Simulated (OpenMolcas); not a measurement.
# CH6FNSi (SMILES NC(F)[SiH3]): HF/3-21G

We compute an optimisation with harmonic vibrations of CH6FNSi. 

The results are computed with OpenMolcas 26.06.

1 further run of the same task is left out (set aside as unsound or not needed).

## (1) The system as given

CH6FNSi has 10 atoms, charge 0, and is taken as a singlet. SMILES: `NC(F)[SiH3]`. Geometry: relaxed at PBE0-D4/def2-TZVP. This is one conformer, not always the lowest. The run starts from this shape.

Bond lengths: N1–C2 1.404 Å, C2–F3 1.424 Å, C2–Si4 1.905 Å, N1–H5 1.010 Å, N1–H6 1.011 Å, C2–H7 1.095 Å, Si4–H8 1.488 Å, Si4–H9 1.485 Å, Si4–H10 1.484 Å. Some angles: N1–C2–F3 112.9°, N1–C2–Si4 111.4°, F3–C2–Si4 107.5°, N1–C2–H7 109.0°, F3–C2–H7 104.9°, Si4–C2–H7 111.0°, C2–N1–H5 113.5°, C2–N1–H6 113.8°, C2–Si4–H8 108.0°, C2–Si4–H9 109.4°.

## (2) An optimisation with harmonic vibrations at HF/3-21G

File mol.input:

```
* CH6FNSi Hartree-Fock

&gateway
  baslib=$CurrDir
  coord
  10
  angstrom
  N       -0.709300       1.106200      -0.683700
  C        0.455500       0.478500      -0.215300
  F        1.309800       0.039200      -1.266300
  Si       0.043500      -1.040200       0.858700
  H       -1.314600       0.492200      -1.210300
  H       -0.533600       1.953500      -1.206700
  H        1.050900       1.206200       0.345400
  H       -0.942300      -1.872100       0.117600
  H       -0.551100      -0.588800       2.142400
  H        1.274200      -1.825900       1.121100
  basis=3-21G
  group=NoSym
>>> EXPORT MOLCAS_MAXITER=50
>>> Do While

&seward

&scf
  prorbitals=0

&slapaf
>>> EndDo
>>> COPY $Project.Opt.xyz $CurrDir/final.xyz
>>> COPY $Project.slapaf.h5 $CurrDir/final.slapaf.h5

&mckinley

&mclr
  thermochemistry
  1
  1.0
  298.15
  End of PT
```

The basis set 3-21G is read from a file made from the Basis Set Exchange's data (not shown).

Started as:

```console
$ export MOLCAS_MEM=1860
$ pymolcas mol.input > mol.log
```

The program printed:

```text
--- Start Module: gateway ---
[...]
--- Stop Module: gateway /rc=_RC_ALL_IS_WELL_ ---
[...]
      Basis functions           52
[...]
       Convergence after  10 Iterations
[...]
::    Total SCF energy                               -481.5566262655
[...]
 *              Molecular gradients               *
 **************************************************
  Irreducible representation: a
 ------------------------------------------------------------------------------------------
                              X                       Y                       Z
 ------------------------------------------------------------------------------------------
  N1                1.09749282774274E-02   -4.57565974223506E-03    1.79128052182986E-02
  C2               -1.97845430234583E-02   -1.22285613844979E-02   -1.50490358441530E-02
  F3               -3.48372212972059E-03    6.09947417456502E-03    6.62445730517547E-03
  SI4               1.60833466761767E-03    7.59514550957441E-03   -4.96620293141259E-03
  H5                5.05364839312072E-04   -4.24687416815406E-03   -3.77864674278694E-03
  H6                3.69018938976129E-03    1.47598808120408E-03   -4.75884518527270E-03
  H7                6.74531883150076E-03    5.66682374064564E-03    3.74425713229387E-03
  H8               -6.76006053179190E-04   -2.69949364216870E-04    3.07830914589857E-04
[...]
 Geometry is converged in  11 iterations to a Minimum Structure
*****************************************************************************************************************
*****************************************************************************************************************
++ Geometry section
********************************************************************************
  Geometrical information of the final structure
********************************************************************************
  NOTE: on convergence the final predicted structure will be printed here.
  This is not identical to the structure printed in the head of the output.
 *********************************************************
[...]
       Convergence after   4 Iterations
[...]
::    Total SCF energy                               -481.5584246982
[...]
      Total spin, S                                     0.0000000000
[...]
      Total electronic charge=   42.000000
      Total            charge=   -0.000000
[...]
      Dipole Moment (debye):
      Origin of the operator (angstrom)=    0.2695   -0.1157   -0.1402
                   X= -1.0772E+00               Y=  1.0568E+00               Z=  4.4049E-01           Total=  1.5720E+00
      Quadrupole Moment (debye*angstrom):
[...]
--- Start Module: mclr ---
[...]
     Frequency:         0.03      0.04      0.05      3.90      4.44      5.27
[...]
     Frequency:       160.67    246.64    317.02    442.77    460.48    627.19
[...]
--- Stop Module: mclr /rc=_RC_ALL_IS_WELL_ ---
[...]
--- Start Module: mclr ---
[...]
        Frequency:         2310.20 cm-1
      ---------------------------------
[...]
        Frequency:         3271.09 cm-1
      ---------------------------------
[...]
        Frequency:         3705.07 cm-1
      ---------------------------------
[...]
        Frequency:         3805.84 cm-1
      ---------------------------------
[...]
--- Stop Module: mclr /rc=_RC_ALL_IS_WELL_ ---
[...]
```

Run time: 45 s. Hardware: 1 thread of Intel Xeon Platinum 8259CL at 2.50GHz (Skylake/Cascade Lake), shared host; peak memory 0.39 GiB.

## (3) Outcome

At HF/3-21G:

```
                                                           quantity             value
                                                       total energy     -481.55842 Eh
                                                      dipole moment            1.57 D
                                                        HOMO energy         -11.01 eV
                                                        LUMO energy           4.51 eV
                                                      HOMO–LUMO gap          15.53 eV
                                         lowest harmonic wavenumber          161 cm⁻¹
                                        highest harmonic wavenumber         3806 cm⁻¹
                                                  zero-point energy      200.4 kJ/mol
ideal-gas entropy at 298.15 K and 1 atm (symmetry number 1 as used)  73.4 cal/(mol K)
```

In words: At the final geometry: Bond lengths: N1–C2 1.418 Å, C2–F3 1.439 Å, C2–Si4 1.929 Å, N1–H5 1.001 Å, N1–H6 1.002 Å, C2–H7 1.079 Å, Si4–H8 1.486 Å, Si4–H9 1.486 Å, Si4–H10 1.482 Å. Some angles: N1–C2–F3 113.2°, N1–C2–Si4 111.3°, F3–C2–Si4 104.4°, N1–C2–H7 108.9°, F3–C2–H7 106.0°, Si4–C2–H7 112.8°, C2–N1–H5 116.6°, C2–N1–H6 116.8°, C2–Si4–H8 106.7°, C2–Si4–H9 110.5°. All 24 modes are real, so the shape is a minimum at this level.
